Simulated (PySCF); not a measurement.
# MnCl6−: ligand-field states, part 2 of 2

PySCF 2.14.0. Atoms count from 0.

## (6) Ligand-field states: state-averaged CASSCF (polar angle and twist at [52, 30]°) in water

The job: settings as JSON, then the geometry in Å.

```
{"job": {"kind": "lf", "basis": {"metal": "x2c-TZVPall", "ligand": "x2c-SVPall"}, "nevpt": true, "solvent": "water", "reuse": true}, "charge": -1, "metal": "Mn", "open_shell": "d2"}
Mn     0.000000     0.000000     0.000000
Cl     1.644105    -0.440537     1.329829
Cl    -0.440537     1.644105     1.329829
Cl    -1.203569    -1.203569     1.329829
Cl     1.644105     0.440537    -1.329829
Cl    -1.203569     1.203569    -1.329829
Cl    -0.440537    -1.644105    -1.329829
```

Method: state-averaged CASSCF of the metal d shell, SC-NEVPT2 on the averaged canonical orbitals, state-interaction spin-orbit coupling.

Standard output:

```text
basis functions 156, electrons 128, active (2e, 5o)
start from the orbitals of the previous structure
stage 1: DIIS on the effective Fock matrix, level shift 0.30
cycle   1  E = -3917.8915569642  dE = -3.918e+03  max|g| = 1.854e+00
cycle   2  E = -3919.8502108318  dE = -1.959e+00  max|g| = 9.715e-01
cycle   3  E = -3919.3890938056  dE =  4.611e-01  max|g| = 1.757e+00
cycle   4  E = -3919.8315554776  dE = -4.425e-01  max|g| = 1.111e+00
cycle   5  E = -3919.6669582806  dE =  1.646e-01  max|g| = 1.161e+00
cycle   6  E = -3919.0743820608  dE =  5.926e-01  max|g| = 1.429e+00
cycle   7  E = -3917.3374663355  dE =  1.737e+00  max|g| = 2.396e+00
cycle   8  E = -3916.2993254906  dE =  1.038e+00  max|g| = 2.669e+00
cycle   9  E = -3915.9129542578  dE =  3.864e-01  max|g| = 3.293e+00
cycle  10  E = -3915.7786421362  dE =  1.343e-01  max|g| = 3.417e+00
...
cycle  62  E = -3921.6004313440  dE = -4.355e-08  max|g| = 1.058e-04
cycle  63  E = -3921.6004313951  dE = -5.108e-08  max|g| = 9.592e-05
cycle  64  E = -3921.6004314515  dE = -5.645e-08  max|g| = 7.887e-05
cycle  65  E = -3921.6004315049  dE = -5.338e-08  max|g| = 1.054e-04
cycle  66  E = -3921.6004315597  dE = -5.477e-08  max|g| = 1.190e-04
cycle  67  E = -3921.6004316318  dE = -7.215e-08  max|g| = 1.166e-04
cycle  68  E = -3921.6004317258  dE = -9.397e-08  max|g| = 9.756e-05
cycle  69  E = -3921.6004318006  dE = -7.485e-08  max|g| = 1.593e-04
cycle  70  E = -3921.6004318488  dE = -4.812e-08  max|g| = 6.918e-05
cycle  71  E = -3921.6004318636  dE = -1.481e-08  max|g| = 2.331e-05
cycle  72  E = -3921.6004318655  dE = -1.910e-09  max|g| = 8.319e-06
converged average energy = -3921.6004318655

 mult deg   label        CASSCF/cm-1   NEVPT2/cm-1
   1   1   1G                  0.0           0.0
   3   1   3F            -115193.8     3918999.6
   1   1   1G            -114914.1     3919664.9
   1   1   1D            -117210.1     3919709.4
   3   1   3F             -89107.4     3928683.3
   3   1   3F            -118471.8     3929013.2
   3   1   3F            -116265.9     3930705.1
   1   1   1G             -88447.4     3930827.3
   3   1   3P             -83923.7     3936448.0
   1   1   1G            -106738.8     3943763.6
   1   1   1G            -106471.2     3944378.1
   1   1   1D            -100455.9     3954104.5
   1   1   1G             -82506.7     3955847.2
   3   1   3F            -104752.5     3959562.5
   3   1   3F             -97904.4     3961842.9
   3   1   3F            -104272.1     3962205.6
   1   1   1G             -83854.2     3962356.2
   3   1   3P             -93922.3     3964223.3
   1   1   1G             -93733.2     3968036.7
   1   1   1D             -94860.9     3968924.4
   1   1   1G             -84327.9     3971408.9
   3   1   3A2            -81598.2     3985471.8
   1   1   1G             -75629.0     3994485.2
   1   1   1G             -70499.8     3996322.0
   1   1   1G             -50228.4     4006118.0

spin-orbit levels / cm-1
      0.00  x1  1G 1.00
3918938.44  x1  3F 0.93 1D 0.07
3918991.61  x1  3F 1.00
3918991.69  x1  3F 1.00
3919655.69  x1  1G 1.00
3919760.97  x1  1D 0.93 3F 0.07
3928627.69  x1  3F 0.89 3F 0.11
3928627.97  x1  3F 0.89 3F 0.11
3928689.89  x1  3F 1.00
3929005.54  x1  3F 1.00
3929055.82  x1  3F 0.89 3F 0.11
3929057.95  x1  3F 0.89 3F 0.11
3930583.10  x1  3F 0.67 1G 0.32
3930714.05  x1  3F 0.99
3930717.10  x1  3F 0.99
3930957.48  x1  1G 0.67 3F 0.33
3936450.66  x1  3P 1.00
3936451.66  x1  3P 1.00
3936451.67  x1  3P 1.00
3943758.54  x1  1G 1.00
3944372.91  x1  1G 1.00
3954102.02  x1  1D 1.00
3955844.59  x1  1G 1.00
3959528.35  x1  3F 0.99
3959530.45  x1  3F 0.99
3959559.96  x1  3F 1.00
3961773.50  x1  3F 0.88 1G 0.09 3F 0.03
3961830.64  x1  3F 0.93 3F 0.06
3961853.02  x1  3F 0.98
3962184.33  x1  3F 0.79 1G 0.14 3F 0.07
```

It took 50 s on 1 thread of Arm Neoverse N1, shared host; peak memory 0.43 GiB.

Warnings kept with the result: an active orbital is not mainly the metal shell.

An active orbital is only 0 % metal, under the run's own bar for a metal shell, so levels, ζ, ground spin and magnetism of this run may not be those of the metal's shell and are not read here.

## (7) Ligand-field states: state-averaged CASSCF (polar angle and twist at [50, 15]°) in water

The job: settings as JSON, then the geometry in Å.

```
{"job": {"kind": "lf", "basis": {"metal": "x2c-TZVPall", "ligand": "x2c-SVPall"}, "nevpt": true, "solvent": "water", "reuse": true}, "charge": -1, "metal": "Mn", "open_shell": "d2"}
Mn     0.000000     0.000000     0.000000
Cl     1.640500    -0.215976     1.388421
Cl    -0.633209     1.528703     1.388421
Cl    -1.007291    -1.312727     1.388421
Cl     1.640500     0.215976    -1.388421
Cl    -1.007291     1.312727    -1.388421
Cl    -0.633209    -1.528703    -1.388421
```

Method: state-averaged CASSCF of the metal d shell, SC-NEVPT2 on the averaged canonical orbitals, state-interaction spin-orbit coupling.

Standard output:

```text
basis functions 156, electrons 128, active (2e, 5o)
start from the orbitals of the previous structure
stage 1: DIIS on the effective Fock matrix, level shift 0.30
cycle   1  E = -3918.1973381166  dE = -3.918e+03  max|g| = 1.636e+00
cycle   2  E = -3920.7726558454  dE = -2.575e+00  max|g| = 4.930e-01
cycle   3  E = -3919.9693596969  dE =  8.033e-01  max|g| = 7.077e-01
cycle   4  E = -3919.9470288100  dE =  2.233e-02  max|g| = 5.289e-01
cycle   5  E = -3920.2694814451  dE = -3.225e-01  max|g| = 2.005e-01
cycle   6  E = -3919.9959489013  dE =  2.735e-01  max|g| = 5.779e-01
cycle   7  E = -3920.2251552290  dE = -2.292e-01  max|g| = 3.663e-01
cycle   8  E = -3920.0967402383  dE =  1.284e-01  max|g| = 3.108e-01
cycle   9  E = -3920.0824723897  dE =  1.427e-02  max|g| = 5.276e-01
cycle  10  E = -3919.8640167718  dE =  2.185e-01  max|g| = 8.324e-01
...
cycle  30  E = -3921.6153133681  dE = -1.222e-04  max|g| = 4.022e-03
cycle  31  E = -3921.6153871212  dE = -7.375e-05  max|g| = 2.168e-03
cycle  32  E = -3921.6154109185  dE = -2.380e-05  max|g| = 1.378e-03
cycle  33  E = -3921.6154183290  dE = -7.410e-06  max|g| = 4.549e-04
cycle  34  E = -3921.6154195041  dE = -1.175e-06  max|g| = 2.005e-04
cycle  35  E = -3921.6154197784  dE = -2.743e-07  max|g| = 1.104e-04
cycle  36  E = -3921.6154198414  dE = -6.301e-08  max|g| = 5.731e-05
cycle  37  E = -3921.6154198553  dE = -1.394e-08  max|g| = 2.172e-05
cycle  38  E = -3921.6154198593  dE = -3.961e-09  max|g| = 2.015e-05
cycle  39  E = -3921.6154198591  dE =  2.251e-10  max|g| = 5.766e-05
cycle  40  E = -3921.6154198613  dE = -2.214e-09  max|g| = 7.452e-06
converged average energy = -3921.6154198613

 mult deg   label        CASSCF/cm-1   NEVPT2/cm-1
   3   2   3E                  0.2           0.2
   1   1   1A1             13237.7       11943.0
   1   2   1E              13266.3       12034.8
   3   1   3A2              7461.0       19841.0
   1   1   1A1             30350.9       20756.6
   1   2   1E              15333.6       26292.0
   3   2   3E              19556.7       35566.7
   3   1   3A2             22685.1       40298.3
   1   2   1E              28527.1       40318.6
   3   1   3A1             21876.4       40330.4
   3   2   3E              28051.6       40750.7
   3   1   3A2             48029.2       43922.0
   1   2   1E              31514.1       45205.9
   1   1   1A1             31825.2       46070.2
   1   2   1E              57304.1       46465.3
   1   1   1A2             34832.8       47443.0
   1   1   1A1             69087.4       49272.3

spin-orbit levels / cm-1
      0.00  x2  3E 1.00
    215.07  x1  3E 1.00
    215.47  x1  3E 1.00
    437.60  x1  3E 1.00
    438.97  x1  3E 1.00
  12148.31  x1  1A1 1.00
  12255.56  x1  1E 1.00
  12256.40  x1  1E 1.00
  20007.08  x1  3A2 0.93 1A1 0.06
  20060.66  x2  3A2 1.00
  21041.42  x1  1A1 0.94 3A2 0.06
  26510.34  x1  1E 1.00
  26510.46  x1  1E 1.00
  35674.47  x1  3E 1.00
  35681.33  x1  3E 1.00
  35778.66  x1  3E 1.00
  35779.59  x1  3E 1.00
  35892.57  x2  3E 1.00
  40241.52  x2  3A2 0.53 3A1 0.47
  40467.09  x1  1E 0.90 3E 0.10
  40467.78  x1  1E 0.90 3E 0.10
  40496.94  x1  3A2 0.94 3E 0.06
  40549.15  x1  3A1 0.99
  40808.94  x2  3A1 0.49 3A2 0.42 3E 0.09
  40863.10  x1  3E 0.99
  40866.16  x1  3E 0.94 3A2 0.06
  41032.71  x1  3E 0.85 1E 0.07 3A2 0.05
  41032.87  x1  3E 0.85 1E 0.07 3A2 0.05
  41094.31  x1  3E 0.96 1E 0.03
  41094.33  x1  3E 0.96 1E 0.03
```

Wall time 32 s (1 thread of Arm Neoverse N1, shared host); peak memory 0.43 GiB.

Warnings kept with the result: an active orbital is not mainly the metal shell.

An active orbital is only 52 % metal, under the run's own bar for a metal shell, so levels, ζ, ground spin and magnetism of this run may not be those of the metal's shell and are not read here.

## (8) Ligand-field states: state-averaged CASSCF (polar angle and twist at [49.1, 0]°) in water

The job: settings as JSON, then the geometry in Å.

```
{"job": {"kind": "lf", "basis": {"metal": "x2c-TZVPall", "ligand": "x2c-SVPall"}, "nevpt": true, "solvent": "water", "reuse": true}, "charge": -1, "metal": "Mn", "open_shell": "d2"}
Mn     0.000000     0.000000     0.000000
Cl     1.632643     0.000000     1.414240
Cl    -0.816322     1.413911     1.414240
Cl    -0.816322    -1.413911     1.414240
Cl     1.632643     0.000000    -1.414240
Cl    -0.816322     1.413911    -1.414240
Cl    -0.816322    -1.413911    -1.414240
```

Level: state-averaged CASSCF of the metal d shell, SC-NEVPT2 on the averaged canonical orbitals, state-interaction spin-orbit coupling.

Standard output:

```text
basis functions 156, electrons 128, active (2e, 5o)
start from the orbitals of the previous structure
stage 1: DIIS on the effective Fock matrix, level shift 0.30
cycle   1  E = -3918.6583592536  dE = -3.919e+03  max|g| = 1.709e+00
cycle   2  E = -3920.3227916450  dE = -1.664e+00  max|g| = 5.180e-01
cycle   3  E = -3920.3155384247  dE =  7.253e-03  max|g| = 1.196e+00
cycle   4  E = -3921.3468823143  dE = -1.031e+00  max|g| = 4.107e-01
cycle   5  E = -3921.1726354422  dE =  1.742e-01  max|g| = 8.462e-01
cycle   6  E = -3920.3667968886  dE =  8.058e-01  max|g| = 1.580e+00
cycle   7  E = -3918.3357726810  dE =  2.031e+00  max|g| = 2.481e+00
cycle   8  E = -3916.6767516622  dE =  1.659e+00  max|g| = 2.973e+00
cycle   9  E = -3916.2211330535  dE =  4.556e-01  max|g| = 3.165e+00
cycle  10  E = -3915.9312908543  dE =  2.898e-01  max|g| = 3.140e+00
...
cycle  28  E = -3921.6084540657  dE = -7.301e-06  max|g| = 8.751e-04
cycle  29  E = -3921.6084565652  dE = -2.500e-06  max|g| = 7.876e-04
cycle  30  E = -3921.6084578802  dE = -1.315e-06  max|g| = 3.333e-04
cycle  31  E = -3921.6084588031  dE = -9.229e-07  max|g| = 4.598e-04
cycle  32  E = -3921.6084590124  dE = -2.093e-07  max|g| = 2.810e-04
cycle  33  E = -3921.6084591335  dE = -1.211e-07  max|g| = 8.640e-05
cycle  34  E = -3921.6084591649  dE = -3.144e-08  max|g| = 9.595e-05
cycle  35  E = -3921.6084591746  dE = -9.636e-09  max|g| = 6.828e-05
cycle  37  E = -3921.6084591779  dE = -3.345e-09  max|g| = 3.511e-05
cycle  38  E = -3921.6084591819  dE = -4.015e-09  max|g| = 1.511e-05
cycle  39  E = -3921.6084591825  dE = -5.566e-10  max|g| = 6.462e-06
converged average energy = -3921.6084591825

 mult deg   label        CASSCF/cm-1   NEVPT2/cm-1
   3   2   3E'                 0.2           0.2
   1   2   1E'             13216.5       11697.3
   1   1   1A1'            13155.8       12009.1
   1   1   1A1'            30103.8       19428.0
   3   1   3A2'             9853.2       22116.5
   1   2   1E'             16116.4       28401.3
   3   2   3E''            19080.4       34691.7
   1   2   1E''            27920.4       39139.2
   3   1   3A2''           20308.0       39554.7
   3   2   3E''            27612.3       40277.8
   3   1   3A1''           21816.6       40277.9
   3   1   3A2'            46654.4       43260.5
   1   2   1E''            30829.8       44686.7
   1   2   1E'             55763.0       45942.6
   1   1   1A1''           31901.6       46232.8
   1   1   1A2''           34777.0       47228.2
   1   1   1A1'            67596.0       48970.5

spin-orbit levels / cm-1
      0.00  x2  3E' 1.00
    215.91  x1  3E' 1.00
    216.27  x1  3E' 1.00
    440.74  x1  3E' 1.00
    440.78  x1  3E' 1.00
  11919.68  x1  1E' 1.00
  11921.03  x1  1E' 1.00
  12216.32  x1  1A1' 1.00
  19621.10  x1  1A1' 0.99
  22336.41  x2  3A2' 1.00
  22373.09  x1  3A2' 0.99
  28619.71  x1  1E' 1.00
  28620.19  x1  1E' 1.00
  34797.67  x1  3E'' 1.00
  34804.12  x1  3E'' 1.00
  34904.70  x1  3E'' 1.00
  34905.47  x1  3E'' 1.00
  35022.41  x2  3E'' 1.00
  39323.17  x1  1E'' 0.98
  39324.00  x1  1E'' 0.98
  39645.16  x1  3A2'' 0.87 3A1'' 0.13
  39645.17  x1  3A2'' 0.87 3A1'' 0.13
  39776.61  x1  3A2'' 1.00
  40375.94  x1  3E'' 1.00
  40391.20  x1  3E'' 1.00
  40499.92  x1  3A1'' 1.00
  40516.27  x1  3E'' 0.98
  40518.21  x1  3E'' 0.98
  40607.30  x1  3E'' 0.99
  40607.32  x1  3E'' 0.99
```

Wall time 32 s (1 thread of Arm Neoverse N1, shared host); peak memory 0.43 GiB.

Warnings kept with the result: an active orbital is not mainly the metal shell.

An active orbital is only 52 % metal, under the run's own bar for a metal shell, so levels, ζ, ground spin and magnetism of this run may not be those of the metal's shell and are not read here.

## (9) What came out

The summary covers parts 1 to 2.

| quantity | value |
| --- | --- |
| ligand-field states | no level gives a usable value |

In words: Steps 2, 3, 4, 5, 6, 7, 8 are set aside: its active space failed the test for the metal's shell.
